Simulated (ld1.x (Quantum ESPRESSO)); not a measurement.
**Pseudopotential generation for ytterbium: PAW, PBE**

Aim: build the potential from the settings below, then test how well it stands in for the atom: other configurations, scattering, ghost states and the plane-wave cutoff that it needs.

Method: ld1.x (Quantum ESPRESSO) 7.5, PBE, scalar-relativistic.

**1. The atom and the settings**

Typed settings, in words:

| Quantity | Value |
| --- | --- |
| element | ytterbium (Yb, Z = 70) |
| type | PAW |
| frozen core | [Kr] 4d10 |
| valence charge | 24 |
| reference configuration | 4f14 5s2 5p6 5d0 6s0 6p0 (charge +2) |
| partial waves | 5s (bound): rcut 1.80, rcutus 2.15 bohr; 6s (bound, empty): rcut 1.80, rcutus 2.15 bohr; 5p (bound): rcut 1.85, rcutus 2.35 bohr; 6p (bound, empty): rcut 1.85, rcutus 2.35 bohr; 5d (bound, empty): rcut 1.50, rcutus 1.85 bohr; 5d channel at -0.65 Ry: rcut 1.50, rcutus 1.85 bohr; 4f (bound): rcut 0.85, rcutus 1.15 bohr; 4f channel at 1.95 Ry: rcut 0.85, rcutus 1.15 bohr |
| local potential | all-electron potential smoothed inside 1.25 bohr (lloc = -1) |
| core correction | Bessel-smoothed model core inside 0.95 bohr |
| augmentation charge | BESSEL, radius 0.75 bohr |

An earlier all-electron run gives the scale for the radii.

All-electron outer shells of the reference configuration (PBE, scalar-relativistic, ld1.x):

```
shell  level (eV)  outermost node (bohr)  outermost maximum (bohr)
   4p     -352.82                   0.26                      0.48
   4d     -192.52                   0.24                      0.49
   5s      -69.72                   0.58                      1.07
   5p      -42.15                   0.62                      1.24
   4f      -17.63                      –                      0.49
   6s      -15.26                   1.45                      2.90
   5d      -13.38                   0.70                      1.85
   6p      -10.45                   1.75                      3.58
```

**2. The generation run**

File Yb.in:

```
 &input
   title='Yb', zed=70., rel=1, dft='PBE', iswitch=3,
   config='[Xe] 4f14 5d0 6s0 6p0',
   nld=4, rlderiv=2.55, eminld=-7.0, emaxld=5.0, deld=0.02
 /
 &inputp
   pseudotype=3, lpaw=.true., tm=.true., lloc=-1, rcloc=1.25,
   nlcc=.true., new_core_ps=.true., rcore=0.95,
   which_augfun='BESSEL', rmatch_augfun=0.75,
   file_pseudopw='Yb.UPF', file_wfcaegen='ae.wfc', file_wfcncgen='nc.wfc', file_beta='beta', file_chi='chi', file_wfcusgen='us.wfc'
 /
8
5S  1  0   2.00   0.00  1.80  2.15  0.0
6S  2  0   0.00   0.00  1.80  2.15  0.0
5P  2  1   6.00   0.00  1.85  2.35  0.0
6P  3  1   0.00   0.00  1.85  2.35  0.0
5D  3  2   0.00   0.00  1.50  1.85  0.0
5D  3  2   0.00  -0.65  1.50  1.85  0.0
4F  4  3  14.00   0.00  0.85  1.15  0.0
4F  4  3   0.00   1.95  0.85  1.15  0.0
 &test
   configts(1)='4f14 5s2 5p6 5d0 6s0 6p0'
 /
```

Launch:

```console
$ ld1.x < Yb.in > Yb.out
```

The output, Yb.out (without the banner and most projector matrices):

```text
     Program LD1 v.7.5
     --------------------------- All-electron run ----------------------------

     Yb
     scalar relativistic calculation

     atomic number is 70.00
     dft =PBE   lsd =0 sic =0 latt =0  beta=0.20 tr2=1.0E-14
     Exchange-correlation= PBE
                           (   1   4   3   4   0   0   0)
     mesh =1269 r(mesh) =  99.63413 a.u. xmin = -7.00 dx = 0.01250
     1 Ry =  13.60569312 eV, c = 137.03599908

     n l     nl                  e(Ry)          e(Ha)          e(eV)
     1 0     1S 1( 2.00)     -4502.5656     -2251.2828    -61260.5253
     2 0     2S 1( 2.00)      -763.7302      -381.8651    -10391.0783
     2 1     2P 1( 6.00)      -673.1642      -336.5821     -9158.8653
     3 0     3S 1( 2.00)      -172.9687       -86.4843     -2353.3584
     3 1     3P 1( 6.00)      -145.6731       -72.8365     -1981.9833
     4 0     4S 1( 2.00)       -34.8882       -17.4441      -474.6777
     4 1     4P 1( 6.00)       -25.9320       -12.9660      -352.8232
     3 2     3D 1(10.00)      -112.4673       -56.2336     -1530.1955
     5 0     5S 1( 2.00)        -5.1246        -2.5623       -69.7231
     5 1     5P 1( 6.00)        -3.0981        -1.5491       -42.1518
     4 2     4D 1(10.00)       -14.1502        -7.0751      -192.5235
     4 3     4F 1(14.00)        -1.2961        -0.6480       -17.6339
     5 2     5D 1( 0.00)        -0.9834        -0.4917       -13.3801
     6 0     6S 1( 0.00)        -1.1213        -0.5606       -15.2555
     6 1     6P 1( 0.00)        -0.7682        -0.3841       -10.4523

     final scf error:  2.8E-15 reached in  35 iterations

     Etot =  -28118.238054 Ry,  -14059.119027 Ha, -382568.118120 eV

     Ekin =   30646.788537 Ry,   15323.394269 Ha,  416970.800042 eV
     Encl =  -69148.372326 Ry,  -34574.186163 Ha, -940811.533821 eV
     Eh   =   10968.309603 Ry,    5484.154802 Ha,  149231.454542 eV
     Exc  =    -584.963869 Ry,    -292.481934 Ha,   -7958.838884 eV

     normalization and overlap integrals

     s(1S/1S) =  1.000000  <r> =   0.0197  <r2> =    0.0005  r(max) =   0.0123
     s(2S/2S) =  1.000000  <r> =   0.0833  <r2> =    0.0082  r(max) =   0.0708
     s(2P/2P) =  1.000000  <r> =   0.0741  <r2> =    0.0067  r(max) =   0.0572
     s(3S/3S) =  1.000000  <r> =   0.2167  <r2> =    0.0537  r(max) =   0.1997
     s(3P/3P) =  1.000000  <r> =   0.2162  <r2> =    0.0542  r(max) =   0.1972
     s(4S/4S) =  1.000000  <r> =   0.4879  <r2> =    0.2688  r(max) =   0.4557
     s(4P/4P) =  1.000000  <r> =   0.5183  <r2> =    0.3058  r(max) =   0.4790
     s(3D/3D) =  1.000000  <r> =   0.1961  <r2> =    0.0451  r(max) =   0.1595
     s(5S/5S) =  1.000000  <r> =   1.2073  <r2> =    1.6428  r(max) =   1.0661
     s(5P/5P) =  1.000000  <r> =   1.4402  <r2> =    2.3631  r(max) =   1.2386
     s(4D/4D) =  1.000000  <r> =   0.5602  <r2> =    0.3646  r(max) =   0.4912
     s(4F/4F) =  1.000000  <r> =   0.7802  <r2> =    0.8353  r(max) =   0.4851
     s(5D/5D) =  1.000000  <r> =   2.4237  <r2> =    6.9460  r(max) =   1.8478
     s(6S/6S) =  1.000000  <r> =   3.2266  <r2> =   11.6436  r(max) =   2.8980
     s(6P/6P) =  1.000000  <r> =   4.0229  <r2> =   18.1451  r(max) =   3.5841

     ------------------------ End of All-electron run ------------------------

     --------------------- Generating PAW atomic setup --------------------

      Generating local potential from pseudized AE potential:
      Matching radius rcloc =   1.2500

      Local pseudo, rcloc= 1.254 Estimated cut-off energy=    15.45 Ry

      Computing core charge for nlcc:

       r > 0.95 : true rho core
      Core charge pseudized with two Bessel functions
      Integrated core pseudo-charge :  15.17
      Wfc-us  5S rcutus= 2.174  Estimated cut-off energy=    11.97 Ry
      Wfc-us  6S rcutus= 2.174  Estimated cut-off energy=    24.55 Ry
      Wfc-us  5P rcutus= 2.343  Estimated cut-off energy=    15.59 Ry
      Wfc-us  6P rcutus= 2.343  Estimated cut-off energy=    29.24 Ry
      Wfc-us  5D rcutus= 1.871  Estimated cut-off energy=    31.67 Ry
      Wfc-us  5D rcutus= 1.871  Estimated cut-off energy=    32.31 Ry
      Wfc-us  4F rcutus= 1.164  Estimated cut-off energy=   117.12 Ry
      Wfc-us  4F rcutus= 1.164  Estimated cut-off energy=   196.09 Ry

     Required augmentation: BESSEL   radius:    0.750000
     Suggested rho cutoff for augmentation: 273.92 Ry

     Estimated PAW energy =-1010.080147 Ryd

     The PAW screened D coefficients
     9.40418     9.26321     0.00000     0.00000     0.00000     0.00000
     0.00000     0.00000
     9.26321     7.48168     0.00000     0.00000     0.00000     0.00000
     0.00000     0.00000
     0.00000     0.00000     0.90414     2.37098     0.00000     0.00000
     0.00000     0.00000
     0.00000     0.00000     2.37098     2.14821     0.00000     0.00000
     0.00000     0.00000
     0.00000     0.00000     0.00000     0.00000     0.43004     0.38305
     0.00000     0.00000
     0.00000     0.00000     0.00000     0.00000     0.38305     0.34165
     0.00000     0.00000
     0.00000     0.00000     0.00000     0.00000     0.00000     0.00000
    -3.81599    -3.26847
     0.00000     0.00000     0.00000     0.00000     0.00000     0.00000
    -3.26847    -7.56675

     The PAW descreened D coefficients (US)
     1.37064    -9.15683     0.00000     0.00000     0.00000     0.00000
     0.00000     0.00000
    -9.15683    -8.90258     0.00000     0.00000     0.00000     0.00000
     0.00000     0.00000
     0.00000     0.00000    10.14239    -7.53721     0.00000     0.00000
     0.00000     0.00000
     0.00000     0.00000    -7.53721   -10.11599     0.00000     0.00000
     0.00000     0.00000
     0.00000     0.00000     0.00000     0.00000    -0.76227    -0.64187
     0.00000     0.00000
     0.00000     0.00000     0.00000     0.00000    -0.64187    -0.53856
     0.00000     0.00000
     0.00000     0.00000     0.00000     0.00000     0.00000     0.00000
    17.51440     4.60191
     0.00000     0.00000     0.00000     0.00000     0.00000     0.00000
     4.60191    -8.33337

     ------------------- End of pseudopotential generation -------------------

     [... the all-electron block is printed once more ...]


     Computing logarithmic derivative in   2.54155
     Computing logarithmic derivative in   2.54155
     Computing the partial wave expansion
     R is outside the sphere for l=    0 j= 0.00
     R is outside the sphere for l=    0 j= 0.00
     R is outside the sphere for l=    1 j= 0.00
     R is outside the sphere for l=    1 j= 0.00
     R is outside the sphere for l=    2 j= 0.00
     R is outside the sphere for l=    2 j= 0.00
     R is outside the sphere for l=    3 j= 0.00
     R is outside the sphere for l=    3 j= 0.00

     ---------------------- Testing the pseudopotential ----------------------

     Yb
     scalar relativistic calculation

     atomic number is 70.00   valence charge is 24.00
     dft = SLA  PW   PBX  PBC   lsd =0 sic =0 latt =0  beta=0.20 tr2=1.0E-14
     mesh =1269 r(mesh) =  99.63413 xmin = -7.00 dx = 0.01250

     n l     nl             e AE (Ry)        e PS (Ry)    De AE-PS (Ry)
     4 3     4F   1(14.00)       -1.29606       -1.29608        0.00002
     1 0     5S   1( 2.00)       -5.12455       -5.12457        0.00002
     2 1     5P   1( 6.00)       -3.09810       -3.09812        0.00001
     3 2     5D   1( 0.00)       -0.98342       -0.98343        0.00001
     2 0     6S   1( 0.00)       -1.12126       -1.12128        0.00002
     3 1     6P   1( 0.00)       -0.76823       -0.76831        0.00008

     eps = 6.2E-15  iter = 20

     Etot =  -28118.238054 Ry,  -14059.119027 Ha, -382568.118120 eV
     Etotps = -1010.080120 Ry,    -505.040060 Ha,  -13742.840147 eV

     Ekin =     891.295431 Ry,     445.647715 Ha,   12126.692111 eV
     Encl =   -1771.398135 Ry,    -885.699067 Ha,  -24101.099419 eV
     Ehrt =     454.986417 Ry,     227.493209 Ha,    6190.405567 eV
     Ecxc =    -584.963833 Ry,    -292.481917 Ha,   -7958.838406 eV
     (Ecc =     -46.703735 Ry,     -23.351867 Ha,    -635.436681 eV)

     ---------------------- End of pseudopotential test ----------------------
```

Wall time 1.6 s (1 thread of Neoverse-V2, shared host). This counts the later configuration tests of the new file too.

All-electron and pseudo partial waves u(r) = r·R(r), from the program's wave files:

```
r (bohr)   4f AE   4f PS
   0.118  0.1806  0.0020
   0.235  0.6873  0.0284
   0.353  1.0421  0.1203
   0.470  1.1502  0.2920
   0.588  1.1096  0.5087
   0.705  1.0081  0.6918
   0.822  0.8913  0.7786
   0.940  0.7779  0.7585
   1.058  0.6760  0.6759
   1.175  0.5878  0.5878
   1.292  0.5117  0.5117
   1.410  0.4459  0.4459
   1.528  0.3894  0.3894
   1.645  0.3414  0.3414
   1.763  0.2998  0.2998
   1.880  0.2641  0.2641
   1.998  0.2330  0.2330
   2.115  0.2062  0.2062
   2.232  0.1829  0.1829
   2.350  0.1623  0.1623
   2.468  0.1443  0.1443
   2.585  0.1286  0.1286
   2.702  0.1148  0.1148
   2.820  0.1025  0.1025
   2.938  0.0916  0.0916
   3.055  0.0820  0.0820
```

**3. Configuration tests**

File Yb.test.in:

```
 &input
   title='Yb', zed=70., rel=1, dft='PBE', iswitch=2,
   config='[Xe] 4f14 5d0 6s0 6p0'
 /
 &test
   file_pseudo='Yb.UPF', nconf=8,
   configts(1)='4f14 5s2 5p6 5d0 6s0 6p0',
   configts(2)='4f14 5s2 5p6 5d0 6s2 6p0',
   configts(3)='4f14 5s2 5p6 5d0 6s1 6p0',
   configts(4)='4f13 5s2 5p6 5d0 6s0 6p0',
   configts(5)='4f13 5s2 5p6 5d0 6s2 6p0',
   configts(6)='4f13 5s2 5p6 5d1 6s2 6p0',
   configts(7)='4f13 5s2 5p6 5d1 6s1 6p0',
   configts(8)='4f14 5s2 5p6 5d0.5 6s1.5 6p0'
 /
```

Launch:

```console
$ ld1.x < Yb.test.in > Yb.test.out
```

Yb.test.out, the pseudopotential blocks:

```text
     ---------------------- Testing the pseudopotential ----------------------

     Yb
     scalar relativistic calculation

     atomic number is 70.00   valence charge is 24.00
     dft =SLA  PW   PBX  PBC   lsd =0 sic =0 latt =0  beta=0.20 tr2=1.0E-14
     mesh =1269 r(mesh) =  99.63413 xmin = -7.00 dx = 0.01250

     n l     nl             e AE (Ry)        e PS (Ry)    De AE-PS (Ry)
     4 3     4F   1(14.00)       -1.29606       -1.29608        0.00002
     1 0     5S   1( 2.00)       -5.12455       -5.12457        0.00002
     2 1     5P   1( 6.00)       -3.09810       -3.09812        0.00001
     3 2     5D   1( 0.00)       -0.98342       -0.98343        0.00001
     2 0     6S   1( 0.00)       -1.12126       -1.12128        0.00002
     3 1     6P   1( 0.00)       -0.76823       -0.76831        0.00008

     eps = 6.8E-15  iter = 20

     Etot =  -28118.238053 Ry,  -14059.119027 Ha, -382568.118113 eV
     Etotps = -1010.080120 Ry,    -505.040060 Ha,  -13742.840147 eV

     Ekin =     891.295431 Ry,     445.647715 Ha,   12126.692110 eV
     Encl =   -1771.398135 Ry,    -885.699067 Ha,  -24101.099418 eV
     Ehrt =     454.986417 Ry,     227.493209 Ha,    6190.405567 eV
     Ecxc =    -584.963833 Ry,    -292.481917 Ha,   -7958.838406 eV
     (Ecc =     -46.703735 Ry,     -23.351867 Ha,    -635.436681 eV)

     ---------------------- End of pseudopotential test ----------------------
```

7 tests gave no usable energy difference (4f14 5s2 5p6 5d0 6s2 6p0; 4f14 5s2 5p6 5d0 6s1 6p0; 4f13 5s2 5p6 5d0 6s0 6p0; 4f13 5s2 5p6 5d0 6s2 6p0; others); the test run stopped with "negative rho".

**4. Scattering by logarithmic derivatives**

Taken from the files of the generation run. The phase is arctan(r·u′/u) with u = r·R, unwrapped, with energies in Ry. A pole is an energy at which the radial function vanishes at the test radius. The pseudo phase is shifted by a multiple of π to meet the all-electron one at the reference energy. Levels narrower than the energy grid can be missing from the poles. Left out: s, p, where the overlap operator is not positive , so their phases aren't trusted. The last column is the largest difference on the grid between −1 and +1 Ry.

```tsv
channel	radius (bohr)	reference (Ry)	poles AE	poles PS	window around the reference with phases within 0.05 rad (Ry)	largest difference near zero (rad)
d	2.54	-0.98	0.16	0.16	below 3.0	0.000
f	2.54	-1.30	-1.25, 3.73	-1.25, 3.73	the whole range	0.000
```

Phases (rad) along the scan:

```csv
E (Ry),d AE,d PS,f AE,f PS
-7.00,1.407,1.407,1.421,1.421
-6.48,1.399,1.399,1.416,1.416
-5.96,1.390,1.390,1.409,1.409
-5.44,1.379,1.379,1.401,1.401
-4.92,1.365,1.365,1.393,1.393
-4.40,1.349,1.349,1.382,1.382
-3.88,1.327,1.327,1.370,1.370
-3.36,1.296,1.296,1.355,1.355
-2.84,1.250,1.250,1.335,1.335
-2.32,1.170,1.170,1.307,1.307
-1.80,0.991,0.990,1.258,1.258
-1.28,0.301,0.301,-1.407,-1.407
-0.76,-1.085,-1.085,-1.892,-1.892
-0.24,-1.458,-1.458,-2.000,-2.000
0.28,-1.595,-1.596,-2.182,-2.182
0.80,-1.681,-1.682,-2.630,-2.629
1.32,-1.759,-1.760,-3.623,-3.623
1.84,-1.853,-1.856,-4.252,-4.252
2.36,-2.010,-2.017,-4.488,-4.488
2.88,-2.370,-2.403,-4.604,-4.604
3.40,-3.327,-3.418,-4.677,-4.677
3.92,-4.110,-4.157,-4.731,-4.731
4.44,-4.385,-4.411,-4.780,-4.780
4.96,-4.508,-4.527,-4.831,-4.830
```

**5. Cutoff and ghost test in a Bessel basis**

A separate test, outside the generator: the pseudo-atom's Hamiltonian at the reference potential is diagonalised in spherical Bessel functions j_l(qr) that vanish at 20 bohr, with q² up to the cutoff.

No cutoffs are read. The overlap operator is not positive in s, p (lowest eigenvalue -0.337), so the test is not defined there. The ghost test is not conclusive.

**6. What came out**

| quantity | value |
| --- | --- |
| cutoffs | not determined |
| bound ghosts | not determined |
| configuration tests | no usable energy difference |
| largest phase difference near zero energy, channels read | 0.000 rad |
| lowest eigenvalue of the overlap (Bessel basis) | -0.337 (p) |

**Reading.** The overlap operator is not positive definite in s, p, so a plane-wave run would break down once the basis is large enough. The test run broke off, so later configurations gave nothing; no test gave an energy difference. No cutoffs are read. Ghosts could not be judged. Near zero energy the phases of the channels with partial waves that could be evaluated agree within 0.001 rad.
